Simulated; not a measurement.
# KMgF3: a trial structure relaxed, part 2 of 4

Where does KMgF3 go from the start given, LaCoGe3 type (I4mm, No. 107)?

DFT PBE, scalar-relativistic, plane waves, PAW.

## Step 3: Rough relaxation on the coarse mesh

input.yaml

```yaml
crystal:
  lattice:
    - [-1.9013235216, 1.9013235216, 4.3134171044]
    - [1.9013235216, -1.9013235216, 4.3134171044]
    - [1.9013235216, 1.9013235216, -4.3134171044]
  atoms:
    - { symbol: K, position: [0.3361, 0.3361, 0.0] }
    - { symbol: Mg, position: [0.0, 0.0, 0.0] }
    - { symbol: F, position: [0.7702, 0.7702, 0.0] }
    - { symbol: F, position: [0.6008, 0.1008, 0.5] }
    - { symbol: F, position: [0.1008, 0.6008, 0.5] }
basis:
  ecutwfc: 420
kpoints:
  mp_grid: { grid: [6, 6, 6] }
hamiltonian:
  xc: pbe
scf:
  occupations: { method: gaussian, width: 0.1 }
  lower_state_search: "off"
output:
  forces: true
  stress: true
  eigenvalues: true
relax:
  adjacent_minimum: "off"
  f_tol: 0.04
  max_steps: 70
  cell: { stress_tol: 0.4 }
```

Run with:

```bash
$ dft run input.yaml --threads 1 --pin off --max-ram 2560MiB --backend cpu --events-out ev --progress --plain --runs-dir out
```

The program printed:

```text
Warning: RAYON_NUM_THREADS=1 ignored (pool sized by the plan → 1); use --threads N
Engine: dft, aarch64-unknown-linux-gnu
Pseudopotentials: kind: paw
Pseudopotential: K, paw, valence charge 9, recommended cutoff 420 eV (normal), K.paw
Pseudopotential: Mg, paw, valence charge 10, recommended cutoff 420 eV (normal), Mg.paw
Pseudopotential: F, paw, valence charge 7, recommended cutoff 420 eV (normal), F.paw
Functional definition: PBE
  parameter kappa = 0.804
  parameter beta = 0.06672455060314922
  exchange = pbe_x(kappa = kappa, mu = beta*pi^2/3)
  correlation = pbe_c(beta = beta)
Crystal: 5 atoms, lattice volume = 62.373 Å³
Basis set: ecut = 420 eV, 1211 PW (Γ), exchange–correlation on 72×72×72 points (8 copies of the dense FFT grid, shifted against one another)
Bands: 25, of which v1, the nominal top of the filled ones, is band 20 counted from 1 (19 counted from 0)
Symmetry: 8 space group operations
Space group: I4mm (ITA 107), of the structure as read, at distance tolerance 4.0e-5 Å
k-points: 30 of 216 (time reversal used)
Non-local potential: K, projectors of the file, l = 0: 3, l = 1: 2, l = 2: 2
Non-local potential: Mg, projectors of the file, l = 0: 3, l = 1: 2, l = 2: 1
Non-local potential: F, projectors of the file, l = 0: 2, l = 1: 2, l = 2: 1
PAW form: soft (Blöchl's): semilocal exchange-correlation on the pseudo side does not see the compensation charge
PAW one-centre angular grid: K, 110 points (default); XC on 64 Gauss nodes
PAW one-centre angular grid: Mg, 110 points (default); XC on 64 Gauss nodes
PAW one-centre angular grid: F, 110 points (default); XC on 64 Gauss nodes
Initial density: superposition of atomic densities (neutral atoms: chi_scale 0, normalization atom), corrected by the library's trained network
Initial wavefunctions: pseudopotential atomic-orbital guess
Functional: x = pbe(κ = 0.804, μ = 0.2195149727645171), c = pbe(β = 0.06672455060314922)
SCF iter   1: F=—  HF=-5891.458416 eV  |F-HF|=—  |Δ(HF+E_count)|=         —  Δρ=2.55e-3  dr2=3.90e-3  ethr=1.77e-3  ⟨swp⟩=6.2  Hψ=3810  notcnv=0
preconditioner: auto → none  [insulator: Δε(μ)=4.900 eV  Ē_g=16.264 eV  σ=0.100 eV  W_gap=1.00  n_scr=14 (ndim 8)  ℏωp=25.8 eV  f_vac=0.018  D(μ)=0.00/eV (n_scr^D=0)  ε∞_Penn≈3.5]
SCF iter   2: F=—  HF=-5891.457495 eV  |F-HF|=—  |Δ(HF+E_count)|=   9.22e-4  Δρ=1.72e-3  dr2=8.90e-4  ethr=9.74e-6  ⟨swp⟩=2.1  Hψ=1473  notcnv=0
SCF iter   3: F=—  HF=-5891.457465 eV  |F-HF|=—  |Δ(HF+E_count)|=   2.93e-5  Δρ=6.63e-4  dr2=1.47e-4  ethr=2.22e-6  ⟨swp⟩=2.0  Hψ=1108  notcnv=0  defer=2
SCF iter   4: F=—  HF=-5891.457508 eV  |F-HF|=—  |Δ(HF+E_count)|=   4.21e-5  Δρ=2.68e-4  dr2=1.94e-5  ethr=3.68e-7  ⟨swp⟩=2.1  Hψ=919  notcnv=0
SCF iter   5: F=—  HF=-5891.457470 eV  |F-HF|=—  |Δ(HF+E_count)|=   3.73e-5  Δρ=8.65e-5  dr2=2.64e-6  ethr=4.85e-8  ⟨swp⟩=2.4  Hψ=1170  notcnv=0
SCF iter   6: F=-5891.457472 eV  HF=-5891.457472 eV  |F-HF|=2.67e-7  |Δ(HF+E_count)|=   1.98e-6  Δρ=2.00e-5  dr2=9.58e-8  ethr=2.50e-10  ⟨swp⟩=7.6  Hψ=4134  notcnv=0
SCF 1 converged in 6 iterations: F = -5891.457472 eV  dr2 = 9.58e-8
relax step   1: F+E_penalty+E_count = -5891.45747250 eV  Δ(F+E_penalty+E_count) = +0.000e0 eV  max|allowed force component| = 4.019e0 eV/Å  Δτ_max = 0.0000 Å  P = +4.274 GPa  Ω = 62.373 Å³  (6 SCF iters, dr2 threshold 1.00e-7 eV, accepted)
Crystal: 5 atoms, lattice volume = 66.315 Å³
Basis set: ecut = 420 eV, 1323 PW (Γ), exchange–correlation on 72×72×72 points (8 copies of the dense FFT grid, shifted against one another)
Initial density: handed on by an earlier stage of this run
Initial wavefunctions: those handed on with the density
iter 1 solved again at ethr=8.09e-4 eV; its pass at ethr=3.10e-3 eV (dr2=3.23e-1 eV) is discarded
SCF iter   1: F=—  HF=-5892.778800 eV  |F-HF|=—  |Δ(HF+E_count)|=         —  Δρ=2.95e-2  dr2=3.24e-1  ethr=8.09e-4  ⟨swp⟩=1.0  Hψ=3994  notcnv=0
preconditioner: auto → none  [insulator: Δε(μ)=5.886 eV  Ē_g=16.767 eV  σ=0.100 eV  W_gap=1.00  n_scr=14 (ndim 8)  ℏωp=25.0 eV  f_vac=0.037  D(μ)=0.00/eV (n_scr^D=0)  ε∞_Penn≈3.2]
SCF iter   2: F=—  HF=-5892.678895 eV  |F-HF|=—  |Δ(HF+E_count)|=   9.99e-2  Δρ=1.27e-2  dr2=3.18e-2  ethr=8.09e-4  ⟨swp⟩=2.2  Hψ=1303  notcnv=0  defer=1
SCF iter   3: F=—  HF=-5892.679914 eV  |F-HF|=—  |Δ(HF+E_count)|=   1.02e-3  Δρ=6.13e-3  dr2=6.60e-3  ethr=7.96e-5  ⟨swp⟩=2.0  Hψ=1287  notcnv=0  defer=1
SCF iter   4: F=—  HF=-5892.680696 eV  |F-HF|=—  |Δ(HF+E_count)|=   7.83e-4  Δρ=2.16e-3  dr2=1.06e-3  ethr=1.65e-5  ⟨swp⟩=2.0  Hψ=1174  notcnv=0  defer=1
SCF iter   5: F=—  HF=-5892.680873 eV  |F-HF|=—  |Δ(HF+E_count)|=   1.76e-4  Δρ=4.85e-4  dr2=4.02e-5  ethr=2.65e-6  ⟨swp⟩=2.0  Hψ=1138  notcnv=0  defer=1
SCF iter   6: F=—  HF=-5892.680853 eV  |F-HF|=—  |Δ(HF+E_count)|=   1.95e-5  Δρ=2.01e-4  dr2=1.49e-5  ethr=1.00e-7  ⟨swp⟩=2.0  Hψ=1206  notcnv=0  defer=1
SCF iter   7: F=-5892.680851 eV  HF=-5892.680850 eV  |F-HF|=9.51e-8  |Δ(HF+E_count)|=   2.71e-6  Δρ=4.69e-5  dr2=3.89e-7  ethr=1.25e-9  ⟨swp⟩=4.7  Hψ=3742  notcnv=0
SCF 2 converged in 7 iterations: F = -5892.680851 eV  dr2 = 3.89e-7
relax step   2: F+E_penalty+E_count = -5892.68085052 eV  Δ(F+E_penalty+E_count) = -1.223e0 eV  max|allowed force component| = 2.072e0 eV/Å  Δτ_max = 0.1948 Å  P = +0.691 GPa  Ω = 66.315 Å³  energy of the carried Pulay correction = -1.334e-2 eV  (7 SCF iters, dr2 threshold 5.00e-7 eV, accepted)
Crystal: 5 atoms, lattice volume = 67.983 Å³
Basis set: ecut = 420 eV, 1331 PW (Γ), exchange–correlation on 72×72×72 points (8 copies of the dense FFT grid, shifted against one another)
iter 1 solved again at ethr=4.17e-4 eV; its pass at ethr=3.10e-3 eV (dr2=1.67e-1 eV) is discarded
SCF iter   1: F=—  HF=-5893.355302 eV  |F-HF|=—  |Δ(HF+E_count)|=         —  Δρ=2.44e-2  dr2=1.68e-1  ethr=4.17e-4  ⟨swp⟩=1.0  Hψ=3983  notcnv=0
preconditioner: auto → none  [insulator: Δε(μ)=6.163 eV  Ē_g=16.995 eV  σ=0.100 eV  W_gap=1.00  n_scr=14 (ndim 8)  ℏωp=24.7 eV  f_vac=0.047  D(μ)=0.00/eV (n_scr^D=0)  ε∞_Penn≈3.1]
SCF iter   2: F=—  HF=-5893.305242 eV  |F-HF|=—  |Δ(HF+E_count)|=   5.01e-2  Δρ=1.00e-2  dr2=1.64e-2  ethr=4.17e-4  ⟨swp⟩=2.0  Hψ=1171  notcnv=0
SCF iter   3: F=—  HF=-5893.306949 eV  |F-HF|=—  |Δ(HF+E_count)|=   1.71e-3  Δρ=3.50e-3  dr2=2.27e-3  ethr=4.11e-5  ⟨swp⟩=2.0  Hψ=1290  notcnv=0
SCF iter   4: F=—  HF=-5893.307328 eV  |F-HF|=—  |Δ(HF+E_count)|=   3.79e-4  Δρ=1.39e-3  dr2=5.01e-4  ethr=5.68e-6  ⟨swp⟩=2.0  Hψ=1200  notcnv=0
SCF iter   5: F=—  HF=-5893.307297 eV  |F-HF|=—  |Δ(HF+E_count)|=   3.04e-5  Δρ=3.26e-4  dr2=1.68e-5  ethr=1.25e-6  ⟨swp⟩=2.0  Hψ=1219  notcnv=0
SCF iter   6: F=—  HF=-5893.307268 eV  |F-HF|=—  |Δ(HF+E_count)|=   2.95e-5  Δρ=8.50e-5  dr2=1.46e-6  ethr=4.20e-8  ⟨swp⟩=2.0  Hψ=1130  notcnv=0
SCF iter   7: F=-5893.307268 eV  HF=-5893.307268 eV  |F-HF|=3.19e-7  |Δ(HF+E_count)|=   3.05e-7  Δρ=3.66e-5  dr2=4.56e-7  ethr=1.25e-9  ⟨swp⟩=6.1  Hψ=3350  notcnv=0
SCF 3 converged in 7 iterations: F = -5893.307268 eV  dr2 = 4.56e-7
relax step   3: F+E_penalty+E_count = -5893.30726774 eV  Δ(F+E_penalty+E_count) = -6.264e-1 eV  max|allowed force component| = 7.168e-1 eV/Å  Δτ_max = 0.1910 Å  P = +1.980 GPa  Ω = 67.983 Å³  energy of the carried Pulay correction = -1.874e-2 eV  (7 SCF iters, dr2 threshold 5.00e-7 eV, accepted)
[... from here on, the SCF cycles and remarks between the steps are left out ...]
relax step   4: F+E_penalty+E_count = -5893.51298559 eV  Δ(F+E_penalty+E_count) = -2.057e-1 eV  max|allowed force component| = 3.919e-1 eV/Å  Δτ_max = 0.1165 Å  P = +1.335 GPa  Ω = 70.578 Å³  energy of the carried Pulay correction = -2.687e-2 eV  (7 SCF iters, dr2 threshold 5.00e-7 eV, accepted)
relax step   5: F+E_penalty+E_count = -5893.54187644 eV  Δ(F+E_penalty+E_count) = -2.889e-2 eV  max|allowed force component| = 1.198e-1 eV/Å  Δτ_max = 0.0487 Å  P = -0.344 GPa  Ω = 72.839 Å³  energy of the carried Pulay correction = -3.370e-2 eV  (7 SCF iters, dr2 threshold 5.00e-7 eV, accepted)
relax step   6: F+E_penalty+E_count = -5893.54538140 eV  Δ(F+E_penalty+E_count) = -3.505e-3 eV  max|allowed force component| = 6.736e-2 eV/Å  Δτ_max = 0.0129 Å  P = +0.044 GPa  Ω = 72.460 Å³  energy of the carried Pulay correction = -3.258e-2 eV  (5 SCF iters, dr2 threshold 5.00e-7 eV, accepted)
relax step   7: F+E_penalty+E_count = -5893.54608626 eV  Δ(F+E_penalty+E_count) = -7.049e-4 eV  max|allowed force component| = 5.784e-3 eV/Å  Δτ_max = 0.0278 Å  P = -0.012 GPa  Ω = 72.570 Å³  energy of the carried Pulay correction = -3.290e-2 eV  (5 SCF iters, dr2 threshold 2.84e-7 eV, accepted)
relax step   8: F+E_penalty+E_count = -5893.69807845 eV  Δ(F+E_penalty+E_count) = -1.520e-1 eV  max|allowed force component| = 7.200e-3 eV/Å  Δτ_max = 0.0000 Å  P = +2.953 GPa  Ω = 72.570 Å³  stress off target by 5.72e0 GPa  SCF on the basis re-selected at this cell (its energy is not comparable with the rows above)  (7 SCF iters)
relax step   9: F+E_penalty+E_count = -5893.76922532 eV  Δ(F+E_penalty+E_count) = -7.115e-2 eV  max|allowed force component| = 1.547e-2 eV/Å  Δτ_max = 0.0448 Å  P = +1.745 GPa  Ω = 75.560 Å³  energy of the carried Pulay correction = -1.079e-2 eV  (6 SCF iters, dr2 threshold 5.00e-7 eV, accepted)
relax step  10: F+E_penalty+E_count = -5893.79935830 eV  Δ(F+E_penalty+E_count) = -3.013e-2 eV  max|allowed force component| = 2.810e-2 eV/Å  Δτ_max = 0.0479 Å  P = +0.501 GPa  Ω = 79.083 Å³  energy of the carried Pulay correction = -2.937e-2 eV  (7 SCF iters, dr2 threshold 5.00e-7 eV, accepted)
relax step  11: F+E_penalty+E_count = -5893.79331848 eV  Δ(F+E_penalty+E_count) = +6.040e-3 eV  max|allowed force component| = 2.165e-2 eV/Å  Δτ_max = 0.0233 Å  P = -0.165 GPa  Ω = 80.802 Å³  energy of the carried Pulay correction = -4.093e-2 eV  (6 SCF iters, dr2 threshold 5.00e-7 eV, accepted)
relax step  12: F+E_penalty+E_count = -5893.87138274 eV  Δ(F+E_penalty+E_count) = -7.806e-2 eV  max|allowed force component| = 2.232e-2 eV/Å  Δτ_max = 0.0000 Å  P = +0.694 GPa  Ω = 80.802 Å³  stress off target by 2.08e0 GPa  SCF on the basis re-selected at this cell (its energy is not comparable with the rows above)  (7 SCF iters)
relax step  13: F+E_penalty+E_count = -5893.88835021 eV  Δ(F+E_penalty+E_count) = -1.697e-2 eV  max|allowed force component| = 6.457e-2 eV/Å  Δτ_max = 0.0372 Å  P = +0.606 GPa  Ω = 82.994 Å³  energy of the carried Pulay correction = -6.710e-3 eV  (7 SCF iters, dr2 threshold 5.00e-7 eV, accepted)
relax step  14: F+E_penalty+E_count = -5893.88569524 eV  Δ(F+E_penalty+E_count) = +2.655e-3 eV  max|allowed force component| = 9.510e-2 eV/Å  Δτ_max = 0.0609 Å  P = +0.075 GPa  Ω = 86.609 Å³  energy of the carried Pulay correction = -2.179e-2 eV  (7 SCF iters, dr2 threshold 5.00e-7 eV, accepted)
relax step  15: F+E_penalty+E_count = -5893.88620839 eV  Δ(F+E_penalty+E_count) = -5.131e-4 eV  max|allowed force component| = 5.759e-2 eV/Å  Δτ_max = 0.0256 Å  P = -0.028 GPa  Ω = 86.562 Å³  energy of the carried Pulay correction = -2.155e-2 eV  (6 SCF iters, dr2 threshold 5.00e-7 eV, accepted)
relax step  16: F+E_penalty+E_count = -5893.88618274 eV  Δ(F+E_penalty+E_count) = +2.564e-5 eV  max|allowed force component| = 1.964e-2 eV/Å  Δτ_max = 0.0107 Å  P = -0.061 GPa  Ω = 86.644 Å³  energy of the carried Pulay correction = -2.196e-2 eV  (6 SCF iters, dr2 threshold 2.07e-7 eV, accepted)
relax step  17: F+E_penalty+E_count = -5893.92011541 eV  Δ(F+E_penalty+E_count) = -3.393e-2 eV  max|allowed force component| = 2.026e-2 eV/Å  Δτ_max = 0.0000 Å  P = +0.222 GPa  Ω = 86.644 Å³  stress off target by 7.99e-1 GPa  SCF on the basis re-selected at this cell (its energy is not comparable with the rows above)  (7 SCF iters)
relax step  18: F+E_penalty+E_count = -5893.92256432 eV  Δ(F+E_penalty+E_count) = -2.449e-3 eV  max|allowed force component| = 1.057e-2 eV/Å  Δτ_max = 0.0388 Å  P = +0.169 GPa  Ω = 88.991 Å³  energy of the carried Pulay correction = -6.503e-3 eV  (7 SCF iters, dr2 threshold 5.00e-7 eV, accepted)
relax step  19: F+E_penalty+E_count = -5893.91776962 eV  Δ(F+E_penalty+E_count) = +4.795e-3 eV  max|allowed force component| = 2.836e-2 eV/Å  Δτ_max = 0.0208 Å  P = -0.018 GPa  Ω = 90.957 Å³  energy of the carried Pulay correction = -1.328e-2 eV  (7 SCF iters, dr2 threshold 5.00e-7 eV, accepted)
iter 1 solved again at ethr=3.31e-7 eV; its pass at ethr=3.10e-3 eV (dr2=1.32e-4 eV) is discarded
SCF iter   1: F=—  HF=-5893.935935 eV  |F-HF|=—  |Δ(HF+E_count)|=         —  Δρ=6.93e-4  dr2=6.36e-5  ethr=3.31e-7  ⟨swp⟩=2.9  Hψ=5599  notcnv=0
preconditioner: auto → Resta (q_TF=auto, 2.379 Å⁻¹)  ε∞=2.7  [insulator: Δε(μ)=5.171 eV  Ē_g=16.299 eV  σ=0.100 eV  W_gap=1.00  n_scr=24 (ndim 8)  ℏωp=21.3 eV  f_vac=0.283  D(μ)=0.00/eV (n_scr^D=0)  ε∞_Penn≈2.7]
SCF iter   2: F=—  HF=-5893.936728 eV  |F-HF|=—  |Δ(HF+E_count)|=   7.92e-4  Δρ=3.06e-4  dr2=1.56e-5  ethr=1.59e-7  ⟨swp⟩=2.0  Hψ=1200  notcnv=0
SCF iter   3: F=—  HF=-5893.936954 eV  |F-HF|=—  |Δ(HF+E_count)|=   2.26e-4  Δρ=1.31e-4  dr2=1.89e-6  ethr=3.91e-8  ⟨swp⟩=2.0  Hψ=979  notcnv=0
SCF iter   4: F=—  HF=-5893.936932 eV  |F-HF|=—  |Δ(HF+E_count)|=   2.21e-5  Δρ=6.16e-6  dr2=1.81e-8  ethr=4.74e-9  ⟨swp⟩=2.0  Hψ=1208  notcnv=0
SCF iter   5: F=—  HF=-5893.936932 eV  |F-HF|=—  |Δ(HF+E_count)|=   7.54e-9  Δρ=2.70e-6  dr2=3.54e-9  ethr=8.00e-12  ⟨swp⟩=6.0  Hψ=3458  notcnv=0
SCF iter   6: F=-5893.936932 eV  HF=-5893.936932 eV  |F-HF|=4.56e-10  |Δ(HF+E_count)|=   3.62e-9  Δρ=1.17e-6  dr2=7.23e-10  ethr=8.00e-12  ⟨swp⟩=4.2  Hψ=2578  notcnv=0
SCF 20 converged in 6 iterations: F = -5893.936932 eV  dr2 = 7.23e-10
relax step  20: F+E_penalty+E_count = -5893.93693158 eV  Δ(F+E_penalty+E_count) = -1.916e-2 eV  max|allowed force component| = 2.713e-2 eV/Å  Δτ_max = 0.0000 Å  P = +0.144 GPa  Ω = 90.957 Å³  stress off target by 3.57e-1 GPa  SCF on the basis re-selected at this cell (its energy is not comparable with the rows above)  (6 SCF iters)
basis re-selected at this cell: Δ(F+E_penalty+E_count) = -1.916e-2 eV, ΔP = +0.162 GPa vs the last step (what re-selecting the basis moved, of the pressure what is left beyond the Pulay correction that the steps carried, after the strain that the cell walked since its last selection, with what the two solves' SCF thresholds leave and, on support functions, any second-order correction that the steps lacked; it is no measure of the basis error at this ecutwfc). This SCF's stress stands 3.57e-1 GPa from its target on what of the cell is left free (relax.cell.stress_tol is 4.00e-1 GPa) and its largest allowed force component is 2.71e-2 eV/Å (relax.f_tol is 4.00e-2 eV/Å): within both
SCF converged after 6 iterations
Free energy (F): -5893.936932 eV
Harris-Foulkes:  -5893.936932 eV  (|F-HF|=4.56e-10)
Internal energy: -5893.936932 eV  (E = F + TS)
E sigma→0 (E₀):  -5893.936932 eV
Fermi energy:    2.911002 eV
--- Per-component energies (eV) ---
  E_band       = -620.825432
  E_kinetic    = 953.566341
  E_local      = -5079.166144  (includes V_loc(G=0)·N_el)
  E_nonlocal   = 327.677331
  E_hartree    = 1971.988339
  E_xc         = -406.153946
  E_vxc        = -512.397408  (∫ρ·V_xc dr)
  E_paw        = -1675.694036  (= ΣΔE_a)
  E_vpaw       = -254.488191  (= ΣTr[D̂ρ^β])
  E_aug_tail   = 0.006132  (compensation charges beyond the density's cutoff)
  E_ewald      = -1986.160948
  E_smearing   = -0.000000  (= −TS)
  E_closure    = 0.000000  (closes the sum)
  Σ components = -5893.936932   (vs F -5893.936932, Δ=0.00e0)
--- Forces (eV/Å), atoms counted from 1 ---
  atom   1  K     -0.00000000    -0.00000000     0.01789180
  atom   2  Mg    -0.00000000     0.00000000     0.02713916
  atom   3  F     -0.00000000    -0.00000000    -0.00901657
  atom   4  F      0.00000000    -0.00000000    -0.01798558
  atom   5  F      0.00000000     0.00000000    -0.01798558
  max |Σ_I F_I| component: 4.32e-5 eV/Å
--- Stress (GPa, compression-positive) ---
        0.038334       0.000000      -0.000000
        0.000000       0.038334      -0.000000
       -0.000000      -0.000000       0.356766
  P = ⅓ Tr σ = 0.1445 GPa (1.445 kbar)
--- Band table (eV; the first three rows and the last of 30) ---
  k-point 0: bands = ["-71.1098", "-37.9309", "-37.8441", "-37.8441", "-26.5636", "-19.9562", "-19.3681", "-19.3069", "-10.1094", "-9.9639", "-9.9639", "-2.2620", "-2.2620", "-1.8337", "-0.7568", "-0.6180", "-0.6088", "-0.6088", "-0.2328", "-0.2328", "5.4939", "9.2815", "9.3855", "10.8723", "11.5401"]
  k-point 1: bands = ["-71.1098", "-37.9308", "-37.8462", "-37.8462", "-26.5520", "-19.8672", "-19.4181", "-19.3203", "-10.0993", "-10.0162", "-9.9498", "-2.5427", "-1.9444", "-1.7351", "-0.9221", "-0.9057", "-0.7918", "-0.6085", "-0.4366", "-0.1597", "6.2249", "9.8493", "9.8868", "10.6915", "10.9289"]
  k-point 2: bands = ["-71.1097", "-37.9305", "-37.8506", "-37.8506", "-26.5313", "-19.6746", "-19.5154", "-19.3329", "-10.1206", "-10.0821", "-10.0547", "-3.0988", "-1.6102", "-1.4952", "-1.3458", "-1.1490", "-0.9783", "-0.5715", "-0.3983", "0.0962", "7.8442", "9.7168", "9.9899", "10.4669", "11.4165"]
  k-point 29: bands = ["-71.1098", "-37.9309", "-37.8441", "-37.8441", "-26.5635", "-19.9555", "-19.3681", "-19.3087", "-10.1020", "-9.9642", "-9.9642", "-2.2618", "-2.2618", "-1.7395", "-0.9621", "-0.6122", "-0.6020", "-0.6020", "-0.2339", "-0.2339", "6.5682", "7.7768", "9.1718", "10.5811", "11.3481"]
--- Relaxed structure (16 steps of the walk, 16 accepted, 4 SCFs on fresh bases) ---
  F+E_penalty+E_count = -5893.93693158 eV   max|allowed force component| = 2.713e-2 eV/Å   (the final SCF, on the basis selected at the relaxed cell)
  cell:  # Å, volume = 90.9568 Å³
    - [-1.9434309526232625, 1.9434309526232625, 6.020564124198497]
    - [1.9434309526232625, -1.9434309526232625, 6.020564124198497]
    - [1.9434309526232625, 1.9434309526232625, -6.020564124198497]
  atoms:
    - { symbol: K, position: [0.3543556553003783, 0.3543556553003783, 6.6418363966918675e-34] }
    - { symbol: Mg, position: [0.018678956480078158, 0.018678956480078158, -4.055578500339061e-34] }
    - { symbol: F, position: [0.8571199420798434, 0.8571199420798434, -9.330826637878911e-34] }
    - { symbol: F, position: [0.5388727230698501, 0.03887272306985017, 0.5] }
    - { symbol: F, position: [0.03887272306985017, 0.5388727230698501, 0.5] }
```

Run time: 2.2 min. Hardware: 1 thread of Arm Neoverse V1, shared host; peak memory 0.42 GiB.

Relaxation path:

| step | energy from step 1 (eV/cell) | largest force component (eV/Å) | pressure (GPa) | volume (Å³) |
| --- | --- | --- | --- | --- |
| 1 | 0.0000 | 4.0186 | 4.27 | 62.37 |
| 2 | -1.2234 | 2.0718 | 0.69 | 66.32 |
| 3 | -1.8498 | 0.7168 | 1.98 | 67.98 |
| 4 | -2.0555 | 0.3919 | 1.34 | 70.58 |
| 5 | -2.0844 | 0.1198 | -0.34 | 72.84 |
| 6 | -2.0879 | 0.0674 | 0.04 | 72.46 |
| 7 | -2.0886 | 0.0058 | -0.01 | 72.57 |
| 8 | -2.2406 | 0.0072 | 2.95 | 72.57 |
| 9 | -2.3118 | 0.0155 | 1.75 | 75.56 |
| 10 | -2.3419 | 0.0281 | 0.50 | 79.08 |
| 11 | -2.3358 | 0.0216 | -0.17 | 80.80 |
| 12 | -2.4139 | 0.0223 | 0.69 | 80.80 |
| 13 | -2.4309 | 0.0646 | 0.61 | 82.99 |
| 14 | -2.4282 | 0.0951 | 0.07 | 86.61 |
| 15 | -2.4287 | 0.0576 | -0.03 | 86.56 |
| 16 | -2.4287 | 0.0196 | -0.06 | 86.64 |
| 17 | -2.4626 | 0.0203 | 0.22 | 86.64 |
| 18 | -2.4651 | 0.0106 | 0.17 | 88.99 |
| 19 | -2.4603 | 0.0284 | -0.02 | 90.96 |
| 20 | -2.4795 | 0.0271 | 0.14 | 90.96 |

Step 1 is the start. Steps 8, 12, 17, 20 each repeat the geometry before them on a plane-wave basis chosen anew, so the energy can jump there without any move. The walk judges its steps with a correction for the finite basis (Pulay term) that this column leaves out, so accepted steps can climb here and lower ones be refused.

Lengths and angles in the start's conventional setting:

|  | before | after | change |
| --- | --- | --- | --- |
| a (Å) | 3.803 | 3.887 | +2.2 % |
| b (Å) | 3.803 | 3.887 | +2.2 % |
| c (Å) | 8.627 | 12.041 | +39.6 % |
| volume (Å³/atom) | 12.47 | 18.19 | +45.8 % |
| shortest distance (Å) | 1.982 | 1.945 | -1.9 % |
| space group (0.01 Å) | I4mm | I4mm | same |

Forces and stress were held to the start's 8 operations: a distortion of lower symmetry was not tested.

(Part 2 of 4 ends here.)
